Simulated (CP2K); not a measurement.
# GFN1-xTB run of B2O3 (boron oxide)

What is the energy change on altering one bond length of B2O3 (boron oxide) at GFN1-xTB? 

The calculation is run with CP2K 2026.2.

1 further run of the same task is left out (set aside as unsound or not needed).

**1. The molecule**

B2O3: 5 atoms, total charge 0, spin state singlet. As SMILES, `O=BOB=O`. The coordinates come from a GFN2-xTB relaxation.

Bond lengths: O1–B2 1.195 Å, B2–O3 1.286 Å, O3–B4 1.286 Å, B4–O5 1.195 Å. Angles: O1–B2–O3 179.8°, B2–O3–B4 179.9°, O3–B4–O5 179.6°.

**2. Energy and gradient at GFN1-xTB**

molecule.xyz

```xyz
5

O     -0.951530     0.213240    -2.280750
B     -0.493950     0.113000    -1.181890
O     -0.000100     0.000590     0.000160
B      0.493420    -0.108740     1.182470
O      0.952160    -0.218090     2.280010
```

molecule.inp

```
&GLOBAL
   PROJECT molecule
   RUN_TYPE ENERGY_FORCE
   PRINT_LEVEL MEDIUM
&END GLOBAL

&FORCE_EVAL
   METHOD QS
   &DFT
      &QS
         METHOD XTB
         EPS_DEFAULT 1.0E-10
         &XTB
            GFN_TYPE 1
            CHECK_ATOMIC_CHARGES F
         &END XTB
      &END QS
      &POISSON
         PERIODIC NONE
         POISSON_SOLVER ANALYTIC
      &END POISSON
      &SCF
         SCF_GUESS ATOMIC
         EPS_SCF 1.0E-06
         MAX_SCF 50
         &OT
            MINIMIZER DIIS
            PRECONDITIONER FULL_ALL
         &END OT
         &OUTER_SCF
            EPS_SCF 1.0E-06
            MAX_SCF 8
         &END OUTER_SCF
      &END SCF
      &PRINT
         &MOMENTS
            PERIODIC F
            REFERENCE COM
            MAX_MOMENT 1
         &END MOMENTS
         &MO_CUBES
            NLUMO 5
            NHOMO -1
            WRITE_CUBE F
         &END MO_CUBES
         &HIRSHFELD OFF
         &END HIRSHFELD
      &END PRINT
   &END DFT
   &SUBSYS
      &CELL
         ABC 11.9 10.4 14.6
         PERIODIC NONE
      &END CELL
      &TOPOLOGY
         COORD_FILE_NAME molecule.xyz
         COORD_FILE_FORMAT XYZ
         &CENTER_COORDINATES
         &END CENTER_COORDINATES
      &END TOPOLOGY
   &END SUBSYS
   &PRINT
      &FORCES ON
      &END FORCES
   &END PRINT
&END FORCE_EVAL
```

Run with:

```
OMP_NUM_THREADS=1 cp2k.psmp -i molecule.inp > molecule.out 2>&1
```

The log of the run:

```text
CP2K| version string:                                       CP2K version 2026.2
[...]
 GLOBAL| Method name                                                        CP2K
[...]
 GLOBAL| Run type                                                   ENERGY_FORCE
[...]
                             - Atoms:                                          5
[...]
                             - Spherical basis functions:                     20
[...]
 Number of electrons:                                                         24
[...]
     1 OT DIIS     0.15E+00    0.0     0.37040596       -16.5426544514 -1.65E+01
[...]
    18 OT DIIS     0.15E+00    0.0     0.00000027       -17.1115603292 -1.18E-11
  *** SCF run converged in    18 steps ***
[...]
 TB_DIPOLE| Moment [Debye]         -0.00344502       0.02470817       0.00250038
 TB_DIPOLE| Derivative [a.u.]       0.00000000       0.00000000       0.00000000
[...]
 ENERGY| Total FORCE_EVAL ( QS ) energy [hartree]            -17.111560329152805
 FORCES| Atomic forces [hartree/bohr]
 FORCES|   Atom     x               y               z               |f|
 FORCES|      1  2.41925361E-03 -4.16766179E-04  5.92418248E-03   6.41267652E-03
 FORCES|      2 -1.02111955E-02  2.10753450E-03 -2.46703779E-02   2.67831619E-02
 FORCES|      3 -8.99091908E-05  2.56858091E-04 -1.07985662E-04   2.92780882E-04
 FORCES|      4  1.03630718E-02 -2.77964844E-03  2.47493328E-02   2.69749731E-02
 FORCES|      5 -2.48122070E-03  8.32022025E-04 -5.89515171E-03   6.44992485E-03
 FORCES| Sum     2.21177243E-17  2.03830008E-17 -2.64545330E-16
 FORCES| Total atomic force                                       2.66249680E-16
[...]
```

It took 0.68 s on 1 thread of Arm Neoverse N1, shared host; peak memory 0.15 GiB.

**3. The distorted shape, same level**

molecule.xyz, as its differences from that of step 2:

```diff
@@ -2,3 +2,3 @@
 
-O     -0.951530     0.213240    -2.280750
+O     -0.905778     0.203217    -2.170879
 B     -0.493950     0.113000    -1.181890
```

run.inp

```
&GLOBAL
 PROJECT_NAME run
 RUN_TYPE ENERGY_FORCE
 PRINT_LEVEL MEDIUM
&END GLOBAL

&FORCE_EVAL
 METHOD Quickstep
 &DFT
  CHARGE 0
  MULTIPLICITY 1
  &QS
   METHOD XTB
   EPS_DEFAULT 1.0E-10
   &XTB
    GFN_TYPE 1
    CHECK_ATOMIC_CHARGES F
   &END XTB
  &END QS
  &POISSON
   PERIODIC NONE
   POISSON_SOLVER ANALYTIC
  &END POISSON
  &SCF
   SCF_GUESS ATOMIC
   EPS_SCF 1.0E-06
   MAX_SCF 50
   &OT ON
    MINIMIZER DIIS
    PRECONDITIONER FULL_ALL
   &END OT
   &OUTER_SCF
    EPS_SCF 1.0E-06
    MAX_SCF 8
   &END OUTER_SCF
  &END SCF
  &PRINT
   &MOMENTS
    PERIODIC F
    REFERENCE COM
    MAX_MOMENT 1
   &END MOMENTS
   &MO_CUBES
    NLUMO 5
    NHOMO -1
    WRITE_CUBE F
   &END MO_CUBES
   &HIRSHFELD OFF
   &END HIRSHFELD
  &END PRINT
 &END DFT
 &SUBSYS
  &CELL
   ABC [angstrom] 11.9 10.4 14.5
   PERIODIC NONE
  &END CELL
  &TOPOLOGY
   COORD_FILE_NAME molecule.xyz
   COORD_FILE_FORMAT XYZ
   &CENTER_COORDINATES
   &END CENTER_COORDINATES
  &END TOPOLOGY
 &END SUBSYS
 &PRINT
  &FORCES ON
  &END FORCES
 &END PRINT
&END FORCE_EVAL
```

Run with:

```
OMP_NUM_THREADS=1 cp2k.psmp run.inp > run.out
```

The log of the run:

```text
CP2K| version string:                                       CP2K version 2026.2
[...]
 GLOBAL| Method name                                                        CP2K
[...]
 GLOBAL| Run type                                                   ENERGY_FORCE
[...]
                             - Atoms:                                          5
[...]
                             - Spherical basis functions:                     20
[...]
 Number of electrons:                                                         24
[...]
     1 OT DIIS     0.15E+00    0.0     0.34185492       -16.5832381404 -1.66E+01
[...]
    20 OT DIIS     0.15E+00    0.0     0.00000048       -17.0802469660 -6.35E-11
  *** SCF run converged in    20 steps ***
[...]
 TB_DIPOLE| Moment [Debye]         -0.31440919       0.09395372      -0.74327004
 TB_DIPOLE| Derivative [a.u.]       0.00000000       0.00000000       0.00000000
[...]
 ENERGY| Total FORCE_EVAL ( QS ) energy [hartree]            -17.080246965971323
 FORCES| Atomic forces [hartree/bohr]
 FORCES|   Atom     x               y               z               |f|
 FORCES|      1 -1.25124145E-01  2.75665348E-02 -3.00323307E-01   3.26511951E-01
 FORCES|      2  1.11192628E-01 -2.45021744E-02  2.66857882E-01   2.90133222E-01
 FORCES|      3  7.01779757E-03 -1.33036796E-03  1.69290254E-02   1.83742010E-02
 FORCES|      4  8.56837450E-03 -2.37149580E-03  2.04541466E-02   2.23027609E-02
 FORCES|      5 -1.65465565E-03  6.37503341E-04 -3.91774694E-03   4.30035312E-03
 FORCES| Sum    -2.55871713E-17  1.20346441E-17  2.28983499E-16
 FORCES| Total atomic force                                       2.30722731E-16
[...]
```

Run time: 0.68 s. Hardware: 1 thread of Arm Neoverse N1, shared host; peak memory 0.15 GiB.

**4. What came out**

Level: GFN1-xTB.

| quantity | value |
| --- | --- |
| first shape: total energy | -17.11156 Eh |
| first shape: dipole moment (from atomic charges alone) | 0.03 D |
| first shape: HOMO energy | -14.94 eV |
| first shape: dispersion energy | -3.01 kJ/mol |
| first shape: largest force on an atom | 1.387 eV/Å |
| distorted shape: total energy | -17.08025 Eh |
| distorted shape: dipole moment (from atomic charges alone) | 0.81 D |
| distorted shape: HOMO energy | -14.89 eV |
| distorted shape: dispersion energy | -3.03 kJ/mol |
| distorted shape: largest force on an atom | 16.790 eV/Å |
| energy change with the O1–B2 bond shortened from 1.195 to 1.075 Å | 0.852 eV |

What this shows: With the O1–B2 bond shortened from 1.195 to 1.075 Å the energy rises by 0.85 eV (19.6 kcal/mol). The first shape isn't relaxed at this level, so the change isn't measured from a minimum. The largest force (first shape) is 1.39 eV/Å: the shape isn't a stationary point for this species at this level. The dipole (distorted shape) comes from point charges on the atoms alone, without atomic dipoles, so it is partial.
